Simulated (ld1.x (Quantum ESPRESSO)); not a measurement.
# Te: generating and testing a TM potential

Task: generate the file, and judge it by its errors in other configurations, its logarithmic derivatives, its ghosts and its cutoff.

Program: ld1.x (Quantum ESPRESSO) 7.5. Reference atom: PBEsol, scalar-relativistic, spherical and spin-unpolarised. All values are calculated.

### Step 1. Settings

The settings as typed:

```json
{
  "element": "tellurium (Te, Z = 52)",
  "type": "norm-conserving Troullier–Martins (Kleinman–Bylander form)",
  "frozen core": "[Kr] 4d10",
  "valence charge": "6",
  "reference configuration": "5s2 5p4",
  "partial waves": "5s (bound): rc 1.95 bohr; 5p (bound): rc 2.20 bohr; 5d channel at 0.1 Ry: rc 2.00 bohr",
  "local potential": "the d channel",
  "core correction": "Bessel-smoothed model core, default radius (core density twice the valence density)"
}
```

### Step 2. The generation run

The input, Te.in:

```
 &input
   title='Te', zed=52., rel=1, dft='PBESOL', iswitch=3,
   config='[Kr] 4d10 5s2 5p4 5d-2',
   nld=3, rlderiv=2.40, eminld=-3.0, emaxld=5.0, deld=0.02
 /
 &inputp
   pseudotype=2, tm=.true., lloc=2,
   nlcc=.true., new_core_ps=.true.,
   file_pseudopw='Te.UPF', file_wfcaegen='ae.wfc', file_wfcncgen='nc.wfc', file_beta='beta', file_chi='chi'
 /
3
5S  1  0   2.00   0.00  1.95  1.95  0.0
5P  2  1   4.00   0.00  2.20  2.20  0.0
5D  3  2  -2.00   0.10  2.00  2.00  0.0
 &test
   configts(1)='5s2 5p4'
 /
```

Launch:

```console
$ ld1.x < Te.in > Te.out
```

Output in Te.out (without the banner and most projector matrices):

```text
     Program LD1 v.7.5
     --------------------------- All-electron run ----------------------------

     Te
     scalar relativistic calculation

     atomic number is 52.00
     dft =PBESOL   lsd =0 sic =0 latt =0  beta=0.20 tr2=1.0E-14
     Exchange-correlation= PBESOL
                           (   1   4  10   8   0   0   0)
     mesh =1245 r(mesh) =  99.36066 a.u. xmin = -7.00 dx = 0.01250
     1 Ry =  13.60569312 eV, c = 137.03599908

     n l     nl                  e(Ry)          e(Ha)          e(eV)
     1 0     1S 1( 2.00)     -2323.5328     -1161.7664    -31613.2740
     2 0     2S 1( 2.00)      -356.3325      -178.1662     -4848.1500
     2 1     2P 1( 6.00)      -319.9262      -159.9631     -4352.8170
     3 0     3S 1( 2.00)       -70.8929       -35.4465      -964.5471
     3 1     3P 1( 6.00)       -59.0607       -29.5303      -803.5612
     4 0     4S 1( 2.00)       -12.0645        -6.0323      -164.1460
     4 1     4P 1( 6.00)        -8.3960        -4.1980      -114.2329
     3 2     3D 1(10.00)       -41.1590       -20.5795      -559.9963
     4 2     4D 1(10.00)        -3.0567        -1.5283       -41.5880
     5 0     5S 1( 2.00)        -1.1136        -0.5568       -15.1517
     5 1     5P 1( 4.00)        -0.4386        -0.2193        -5.9677

     final scf error:  2.9E-15 reached in  25 iterations

     Etot =  -13583.173909 Ry,   -6791.586954 Ha, -184808.495841 eV

     Ekin =   14230.995860 Ry,    7115.497930 Ha,  193622.562509 eV
     Encl =  -32864.785685 Ry,  -16432.392843 Ha, -447148.188587 eV
     Eh   =    5395.808825 Ry,    2697.904413 Ha,   73413.719024 eV
     Exc  =    -345.192909 Ry,    -172.596454 Ha,   -4696.588787 eV

     normalization and overlap integrals

     s(1S/1S) =  1.000000  <r> =   0.0278  <r2> =    0.0010  r(max) =   0.0178
     s(2S/2S) =  1.000000  <r> =   0.1199  <r2> =    0.0169  r(max) =   0.1014
     s(2P/2P) =  1.000000  <r> =   0.1048  <r2> =    0.0134  r(max) =   0.0810
     s(3S/3S) =  1.000000  <r> =   0.3223  <r2> =    0.1187  r(max) =   0.2934
     s(3P/3P) =  1.000000  <r> =   0.3204  <r2> =    0.1191  r(max) =   0.2861
     s(4S/4S) =  1.000000  <r> =   0.7647  <r2> =    0.6611  r(max) =   0.7038
     s(4P/4P) =  1.000000  <r> =   0.8213  <r2> =    0.7694  r(max) =   0.7399
     s(3D/3D) =  1.000000  <r> =   0.2969  <r2> =    0.1044  r(max) =   0.2372
     s(4D/4D) =  1.000000  <r> =   0.9725  <r2> =    1.1127  r(max) =   0.8076
     s(5S/5S) =  1.000000  <r> =   2.0831  <r2> =    4.9312  r(max) =   1.7972
     s(5P/5P) =  1.000000  <r> =   2.6634  <r2> =    8.2277  r(max) =   2.1679

     ------------------------ End of All-electron run ------------------------

     --------------------- Generating NC pseudopotential ---------------------

      Generating local pot.: lloc=2, matching radius rcloc =   2.0000

      Computing core charge for nlcc:

       r > 1.51 : true rho core
      Core charge pseudized with two Bessel functions
      Integrated core pseudo-charge :  15.69

      Wfc   5S  rcut= 1.962  Using Troullier-Martins method

      Wfc   5P  rcut= 2.223  Using Troullier-Martins method

     ------------------- End of pseudopotential generation -------------------

     [... the all-electron block is printed once more ...]


     Computing logarithmic derivative in   2.41096
     Computing logarithmic derivative in   2.41096
     Computing the partial wave expansion
     R is outside the sphere for l=    0 j= 0.00
     R is outside the sphere for l=    1 j= 0.00
       no projector for channel:   2

     ---------------------- Testing the pseudopotential ----------------------

     Te
     scalar relativistic calculation

     atomic number is 52.00   valence charge is  6.00
     dft =PBESOL   lsd =0 sic =0 latt =0  beta=0.20 tr2=1.0E-14
     mesh =1245 r(mesh) =  99.36066 xmin = -7.00 dx = 0.01250

     n l     nl             e AE (Ry)        e PS (Ry)    De AE-PS (Ry)
     1 0     5S   1( 2.00)       -1.11363       -1.11364        0.00001
     2 1     5P   1( 4.00)       -0.43862       -0.43862        0.00000

     eps = 2.3E-16  iter =  4

     Etot =  -13583.173909 Ry,   -6791.586954 Ha, -184808.495841 eV
     Etotps =   -45.704084 Ry,     -22.852042 Ha,    -621.835748 eV

     Ekin =       4.609420 Ry,       2.304710 Ha,      62.714358 eV
     Encl =     -26.216719 Ry,     -13.108359 Ha,    -356.696629 eV
     Ehrt =      13.159923 Ry,       6.579962 Ha,     179.049874 eV
     Ecxc =     -33.707826 Ry,     -16.853913 Ha,    -458.618336 eV
     (Ecc =     -29.328963 Ry,     -14.664482 Ha,    -399.040871 eV)
     Epseu=      -3.548883 Ry,      -1.774442 Ha,     -48.285015 eV

     ---------------------- End of pseudopotential test ----------------------
```

Wall time 1.3 s (1 thread of Neoverse-V1, shared host). (Generation and the later configuration tests together.)

Partial waves on a coarse radial grid (AE all-electron, PS pseudo):

```tsv
r (bohr)	5s AE	5s PS	5p AE	5p PS
0.110	-0.1146	0.0188	-0.0385	0.0026
0.220	0.2543	0.0391	0.1976	0.0103
0.330	0.1117	0.0624	0.0854	0.0234
0.440	-0.2010	0.0905	-0.1346	0.0421
0.550	-0.3817	0.1252	-0.2795	0.0667
0.660	-0.3811	0.1686	-0.3110	0.0976
0.770	-0.2526	0.2225	-0.2532	0.1353
0.880	-0.0627	0.2881	-0.1431	0.1798
0.990	0.1396	0.3649	-0.0111	0.2309
1.100	0.3256	0.4502	0.1229	0.2879
1.210	0.4816	0.5388	0.2472	0.3492
1.320	0.6034	0.6234	0.3560	0.4123
1.430	0.6920	0.6960	0.4474	0.4744
1.540	0.7510	0.7506	0.5213	0.5319
1.650	0.7849	0.7843	0.5789	0.5819
1.760	0.7982	0.7981	0.6217	0.6221
1.870	0.7952	0.7952	0.6517	0.6516
1.980	0.7795	0.7795	0.6705	0.6704
2.090	0.7544	0.7544	0.6799	0.6799
2.200	0.7225	0.7225	0.6813	0.6813
2.310	0.6861	0.6861	0.6764	0.6764
2.420	0.6467	0.6467	0.6662	0.6662
2.530	0.6060	0.6060	0.6518	0.6518
2.640	0.5649	0.5649	0.6342	0.6342
2.750	0.5242	0.5242	0.6141	0.6141
2.860	0.4845	0.4845	0.5922	0.5922
```

### Step 3. Testing the new file in other configurations

The input, Te.test.in:

```
 &input
   title='Te', zed=52., rel=1, dft='PBESOL', iswitch=2,
   config='[Kr] 4d10 5s2 5p4 5d-2'
 /
 &test
   file_pseudo='Te.UPF', nconf=8,
   configts(1)='5s2 5p4',
   configts(2)='5s2 5p3',
   configts(3)='5s2 5p2',
   configts(4)='5s2 5p1',
   configts(5)='5s0 5p6',
   configts(6)='5s2 5p4.3',
   configts(7)='5s2 5p0',
   configts(8)='5s1 5p5'
 /
```

Launch:

```console
$ ld1.x < Te.test.in > Te.test.out
```

Te.test.out, the pseudopotential blocks, each with the warnings that came before it:

```text
     ---------------------- Testing the pseudopotential ----------------------

     Te
     scalar relativistic calculation

     atomic number is 52.00   valence charge is  6.00
     dft =PBESOL   lsd =0 sic =0 latt =0  beta=0.20 tr2=1.0E-14
     mesh =1245 r(mesh) =  99.36066 xmin = -7.00 dx = 0.01250

     n l     nl             e AE (Ry)        e PS (Ry)    De AE-PS (Ry)
     1 0     5S   1( 2.00)       -1.11363       -1.11364        0.00001
     2 1     5P   1( 4.00)       -0.43862       -0.43862        0.00000

     eps = 2.6E-16  iter =  4

     Etot =  -13583.173909 Ry,   -6791.586954 Ha, -184808.495841 eV
     Etotps =   -45.704084 Ry,     -22.852042 Ha,    -621.835746 eV

     Ekin =       4.609420 Ry,       2.304710 Ha,      62.714359 eV
     Encl =     -26.216719 Ry,     -13.108359 Ha,    -356.696628 eV
     Ehrt =      13.159923 Ry,       6.579961 Ha,     179.049873 eV
     Ecxc =     -33.707826 Ry,     -16.853913 Ha,    -458.618336 eV
     (Ecc =     -29.328963 Ry,     -14.664482 Ha,    -399.040871 eV)
     Epseu=      -3.548883 Ry,      -1.774442 Ha,     -48.285015 eV

     ---------------------- End of pseudopotential test ----------------------

     ---------------------- Testing the pseudopotential ----------------------

     Te
     scalar relativistic calculation

     atomic number is 52.00   valence charge is  6.00
     dft =PBESOL   lsd =0 sic =0 latt =0  beta=0.20 tr2=1.0E-14
     mesh =1245 r(mesh) =  99.36066 xmin = -7.00 dx = 0.01250

     n l     nl             e AE (Ry)        e PS (Ry)    De AE-PS (Ry)
     1 0     5S   1( 2.00)       -1.72772       -1.72902        0.00130
     2 1     5P   1( 3.00)       -1.00816       -1.00885        0.00069

     eps = 9.9E-15  iter =  5

     Etot =  -13582.457072 Ry,   -6791.228536 Ha, -184798.742778 eV
     Etotps =   -44.986793 Ry,     -22.493397 Ha,    -612.076501 eV
     dEtot_ae =       0.716837 Ry
     dEtot_ps =       0.717291 Ry,   Delta E=      -0.000454 Ry

     Ekin =       4.233505 Ry,       2.116753 Ha,      57.599770 eV
     Encl =     -22.414733 Ry,     -11.207366 Ha,    -304.967974 eV
     Ehrt =       9.786913 Ry,       4.893457 Ha,     133.157737 eV
     Ecxc =     -33.176343 Ry,     -16.588172 Ha,    -451.387145 eV
     (Ecc =     -29.328963 Ry,     -14.664482 Ha,    -399.040871 eV)
     Epseu=      -3.416135 Ry,      -1.708068 Ha,     -46.478889 eV

     ---------------------- End of pseudopotential test ----------------------

     ---------------------- Testing the pseudopotential ----------------------

     Te
     scalar relativistic calculation

     atomic number is 52.00   valence charge is  6.00
     dft =PBESOL   lsd =0 sic =0 latt =0  beta=0.20 tr2=1.0E-14
     mesh =1245 r(mesh) =  99.36066 xmin = -7.00 dx = 0.01250

     n l     nl             e AE (Ry)        e PS (Ry)    De AE-PS (Ry)
     1 0     5S   1( 2.00)       -2.41080       -2.41499        0.00419
     2 1     5P   1( 2.00)       -1.64323       -1.64554        0.00231

     eps = 2.6E-15  iter =  9

     Etot =  -13581.136391 Ry,   -6790.568195 Ha, -184780.773992 eV
     Etotps =   -43.664352 Ry,     -21.832176 Ha,    -594.083774 eV
     dEtot_ae =       2.037518 Ry
     dEtot_ps =       2.039732 Ry,   Delta E=      -0.002214 Ry

     Ekin =       3.634121 Ry,       1.817060 Ha,      49.444735 eV
     Encl =     -18.257974 Ry,      -9.128987 Ha,    -248.412389 eV
     Ehrt =       6.664225 Ry,       3.332113 Ha,      90.671406 eV
     Ecxc =     -32.563409 Ry,     -16.281705 Ha,    -443.047755 eV
     (Ecc =     -29.328963 Ry,     -14.664482 Ha,    -399.040871 eV)
     Epseu=      -3.141315 Ry,      -1.570658 Ha,     -42.739771 eV

     ---------------------- End of pseudopotential test ----------------------

     Warning: n=1, l=0 expected 0 nodes, found 1
     ---------------------- Testing the pseudopotential ----------------------

     Te
     scalar relativistic calculation

     atomic number is 52.00   valence charge is  6.00
     dft =PBESOL   lsd =0 sic =0 latt =0  beta=0.20 tr2=1.0E-14
     mesh =1245 r(mesh) =  99.36066 xmin = -7.00 dx = 0.01250

     n l     nl             e AE (Ry)        e PS (Ry)    De AE-PS (Ry)
     1 0     5S   1( 2.00)       -3.14526       -3.15435        0.00909  !
     2 1     5P   1( 1.00)       -2.32733       -2.33235        0.00502  !

     eps = 2.0E-15  iter =  7

     Etot =  -13579.155171 Ry,   -6789.577586 Ha, -184753.818130 eV
     Etotps =   -41.679032 Ry,     -20.839516 Ha,    -567.072117 eV
     dEtot_ae =       4.018738 Ry
     dEtot_ps =       4.025052 Ry,   Delta E=      -0.006315 Ry

     Ekin =       2.822150 Ry,       1.411075 Ha,      38.397310 eV
     Encl =     -13.902178 Ry,      -6.951089 Ha,    -189.148763 eV
     Ehrt =       3.996634 Ry,       1.998317 Ha,      54.376972 eV
     Ecxc =     -31.899424 Ry,     -15.949712 Ha,    -434.013769 eV
     (Ecc =     -29.328963 Ry,     -14.664482 Ha,    -399.040871 eV)
     Epseu=      -2.696214 Ry,      -1.348107 Ha,     -36.683866 eV

     ---------------------- End of pseudopotential test ----------------------

     ---------------------- Testing the pseudopotential ----------------------

     Te
     scalar relativistic calculation

     atomic number is 52.00   valence charge is  6.00
     dft =PBESOL   lsd =0 sic =0 latt =0  beta=0.20 tr2=1.0E-14
     mesh =1245 r(mesh) =  99.36066 xmin = -7.00 dx = 0.01250

     n l     nl             e AE (Ry)        e PS (Ry)    De AE-PS (Ry)
     1 0     5S   1( 0.00)       -1.22087       -1.22630        0.00544  !
     2 1     5P   1( 6.00)       -0.51712       -0.51836        0.00125

     eps = 9.2E-16  iter = 10

     Etot =  -13581.794612 Ry,   -6790.897306 Ha, -184789.729551 eV
     Etotps =   -44.320797 Ry,     -22.160399 Ha,    -603.015166 eV
     dEtot_ae =       1.379297 Ry
     dEtot_ps =       1.383287 Ry,   Delta E=      -0.003990 Ry

     Ekin =       5.310720 Ry,       2.655360 Ha,      72.256025 eV
     Encl =     -25.853137 Ry,     -12.926569 Ha,    -351.749854 eV
     Ehrt =      12.659069 Ry,       6.329535 Ha,     172.235411 eV
     Ecxc =     -33.412949 Ry,     -16.706474 Ha,    -454.606325 eV
     (Ecc =     -29.328963 Ry,     -14.664482 Ha,    -399.040871 eV)
     Epseu=      -3.024500 Ry,      -1.512250 Ha,     -41.150423 eV

     ---------------------- End of pseudopotential test ----------------------

     ---------------------- Testing the pseudopotential ----------------------

     Te
     scalar relativistic calculation

     atomic number is 52.00   valence charge is  6.00
     dft =PBESOL   lsd =0 sic =0 latt =0  beta=0.20 tr2=1.0E-14
     mesh =1245 r(mesh) =  99.36066 xmin = -7.00 dx = 0.01250

     n l     nl             e AE (Ry)        e PS (Ry)    De AE-PS (Ry)
     1 0     5S   1( 2.00)       -0.94720       -0.94705       -0.00015
     2 1     5P   1( 4.30)       -0.28440       -0.28434       -0.00007

     eps = 1.7E-16  iter =  6

     Etot =  -13583.282113 Ry,   -6791.641056 Ha, -184809.968027 eV
     Etotps =   -45.812301 Ry,     -22.906150 Ha,    -623.308108 eV
     dEtot_ae =      -0.108204 Ry
     dEtot_ps =      -0.108217 Ry,   Delta E=       0.000013 Ry

     Ekin =       4.676937 Ry,       2.338469 Ha,      63.632976 eV
     Encl =     -27.252963 Ry,     -13.626482 Ha,    -370.795457 eV
     Ehrt =      14.174531 Ry,       7.087265 Ha,     192.854319 eV
     Ecxc =     -33.845163 Ry,     -16.922581 Ha,    -460.486898 eV
     (Ecc =     -29.328963 Ry,     -14.664482 Ha,    -399.040871 eV)
     Epseu=      -3.565643 Ry,      -1.782822 Ha,     -48.513048 eV

     ---------------------- End of pseudopotential test ----------------------

     BEWARE! Errors in PS-KS equations
     Warning: n=2, l=1 expected 0 nodes, found 2
     ---------------------- Testing the pseudopotential ----------------------

     Te
     scalar relativistic calculation

     atomic number is 52.00   valence charge is  6.00
     dft =PBESOL   lsd =0 sic =0 latt =0  beta=0.20 tr2=1.0E-14
     mesh =1245 r(mesh) =  99.36066 xmin = -7.00 dx = 0.01250

     n l     nl             e AE (Ry)        e PS (Ry)    De AE-PS (Ry)
     1 0     5S   1( 2.00)       -3.91848       -3.91848        0.00000
     2 1     5P   1( 0.00)       -3.04816       -3.04816        0.00000

     eps = 6.6E-29  iter =  3

     Etot =  -13576.470756 Ry,   -6788.235378 Ha, -184717.294797 eV
     Etotps =   -37.165932 Ry,     -18.582966 Ha,    -505.668272 eV
     dEtot_ae =       6.703153 Ry
     dEtot_ps =       8.538152 Ry,   Delta E=      -1.834999 Ry

     Ekin =      -7.836969 Ry,      -3.918485 Ha,    -106.627401 eV
     Encl =       0.000000 Ry,       0.000000 Ha,       0.000000 eV
     Ehrt =       0.000000 Ry,       0.000000 Ha,       0.000000 eV
     Ecxc =     -29.328963 Ry,     -14.664482 Ha,    -399.040871 eV
     (Ecc =     -29.328963 Ry,     -14.664482 Ha,    -399.040871 eV)

     ---------------------- End of pseudopotential test ----------------------

     ---------------------- Testing the pseudopotential ----------------------

     Te
     scalar relativistic calculation

     atomic number is 52.00   valence charge is  6.00
     dft =PBESOL   lsd =0 sic =0 latt =0  beta=0.20 tr2=1.0E-14
     mesh =1245 r(mesh) =  99.36066 xmin = -7.00 dx = 0.01250

     n l     nl             e AE (Ry)        e PS (Ry)    De AE-PS (Ry)
     1 0     5S   1( 1.00)       -1.16895       -1.17131        0.00236
     2 1     5P   1( 5.00)       -0.47910       -0.47958        0.00048

     eps = 2.1E-16  iter =  7

     Etot =  -13582.491441 Ry,   -6791.245721 Ha, -184799.210392 eV
     Etotps =   -45.020661 Ry,     -22.510330 Ha,    -612.537296 eV
     dEtot_ae =       0.682468 Ry
     dEtot_ps =       0.683423 Ry,   Delta E=      -0.000956 Ry

     Ekin =       4.948121 Ry,       2.474060 Ha,      67.322614 eV
     Encl =     -26.027085 Ry,     -13.013542 Ha,    -354.116529 eV
     Ehrt =      12.892257 Ry,       6.446128 Ha,     175.408091 eV
     Ecxc =     -33.558099 Ry,     -16.779049 Ha,    -456.581194 eV
     (Ecc =     -29.328963 Ry,     -14.664482 Ha,    -399.040871 eV)
     Epseu=      -3.275855 Ry,      -1.637928 Ha,     -44.570279 eV

     ---------------------- End of pseudopotential test ----------------------
```

1 test gave no usable energy difference (5s2 5p0).

Energies count from the reference configuration 5s2 5p4; the error is all-electron less pseudo. A star marks tests that logged a warning.

```tsv
valence configuration	charge	ΔE all-electron (eV)	error AE − PS (meV)
5s2 5p3	+1	9.753	-6.2
5s2 5p2	+2	27.722	-30
5s2 5p1 *	+3	54.678	-86
5s0 5p6	0	18.766	-54
5s2 5p4.3	-0.3	-1.472	+0.2
5s1 5p5	0	9.285	-13
```

### Step 4. Does it scatter like the atom?

Taken from the files of the generation run. The phase is arctan(r·u′/u) with u = r·R, unwrapped, with energies in Ry. A pole is an energy at which the radial function vanishes at the test radius. The pseudo phase is shifted by a multiple of π to meet the all-electron one at the reference energy. Levels narrower than the energy grid can be missing from the poles. The last column is the largest difference on the grid between −1 and +1 Ry.

```tsv
channel	radius (bohr)	reference (Ry)	poles AE	poles PS	window around the reference with phases within 0.05 rad (Ry)	largest difference near zero (rad)
s	2.41	-1.11	0.38	0.25, 2.31	below 0.8	0.060
p	2.41	-0.44	1.85	1.92	below 4.6	0.004
d	2.41	0.10	-3.00, 4.41	1.58	-2.5 to 0.6	0.200
```

Phases (rad) along the scan:

```tsv
E (Ry)	d AE	d PS	p AE	p PS
-3.00	-1.566	-1.807	1.269	1.270
-2.52	-1.776	-1.825	1.223	1.224
-2.04	-1.819	-1.848	1.151	1.153
-1.56	-1.858	-1.878	1.023	1.025
-1.08	-1.905	-1.919	0.741	0.743
-0.60	-1.970	-1.978	-0.004	-0.004
-0.12	-2.074	-2.075	-0.897	-0.896
0.36	-2.265	-2.272	-1.263	-1.260
0.84	-2.691	-2.891	-1.420	-1.416
1.32	-3.501	-4.324	-1.507	-1.502
1.80	-4.111	-4.931	-1.566	-1.560
2.28	-4.382	-5.463	-1.611	-1.603
2.76	-4.517	-6.434	-1.651	-1.639
3.24	-4.598	-7.152	-1.689	-1.674
3.72	-4.654	-7.438	-1.731	-1.709
4.20	-4.697	-7.576	-1.782	-1.749
4.68	-4.732	-7.657	-1.851	-1.798
```

### Step 5. Cutoff and ghost test in a Bessel basis

This step uses the generator's waves and projectors in a separate script. Basis: spherical Bessel functions vanishing at 20 bohr, q² up to the cutoff; potential fixed at the reference.

All-electron valence levels (Ry): 5s -1.1136, 5p -0.4386. The lowest levels of each channel (Ry) by cutoff; the last column sums, over occupied levels, occupation times the distance from the level at 400 Ry. A positive value at high cutoff is not a bound level.

```tsv
cutoff (Ry)	s #1	s #2	p #1	p #2	d #1	f #1	Σ f·Δε (mRy)
8	-17.5030	-1.0557	-0.4562	0.0248	0.0595	0.1133	186.2
12	-25.9787	-1.1057	-1.0330	-0.4108	0.0595	0.1133	127.3
15	-28.4558	-1.1089	-4.6220	-0.4374	0.0595	0.1133	14.8
21	-30.4432	-1.1096	-9.3982	-0.4381	0.0594	0.1133	10.4
25	-30.5086	-1.1106	-11.6179	-0.4382	0.0593	0.1133	8.0
35	-30.5243	-1.1132	-13.1638	-0.4386	0.0590	0.1133	1.2
40	-30.5275	-1.1134	-13.3067	-0.4386	0.0589	0.1133	0.6
50	-30.5403	-1.1135	-13.4802	-0.4386	0.0588	0.1133	0.5
400	-30.5782	-1.1137	-13.6034	-0.4387	0.0587	0.1133	0.0
```

The sum stays within 10 mRy from 25 Ry and within 1 mRy from 40 Ry. The sum leaves out empty levels, which can need more. Ghost test: ghost states, bound below the all-electron valence or empty levels of the same l: s at -416.0 eV, p at -185.1 eV.

### Step 6. Results

| quantity | value |
| --- | --- |
| cutoffs for 10 and 1 mRy, occupied levels | 25 Ry and 40 Ry |
| bound ghosts | s at -416.04 eV, p at -185.08 eV |
| largest test error (AE − PS) | -86 meV, for 5s2 5p1 (one of 2 tests with a warning) (1 test unsolved) |
| largest phase difference near zero energy, channels read | 0.200 rad |

**Reading.** A bound ghost (s, p) makes it unfit for use: electrons can fall into a state that the atom doesn't have. By total energies transferability is fair where solved: the largest error is 86 meV on 54.7 eV, for 5s2 5p1. That test lies far up in energy; among those under 40 eV, nearer to bonding, the largest error is 54 meV. Of the tests 1 gave no usable energy difference, which is a warning in itself. It counts as soft on the atom at that tolerance, with 25 Ry needed at the looser tolerance. The slowest occupied level is 5s: taken alone it needs 35 Ry to come within 1 mRy, against 18 Ry for 5p. Of the channels read, d scatters worst near zero energy, by up to 0.20 rad.
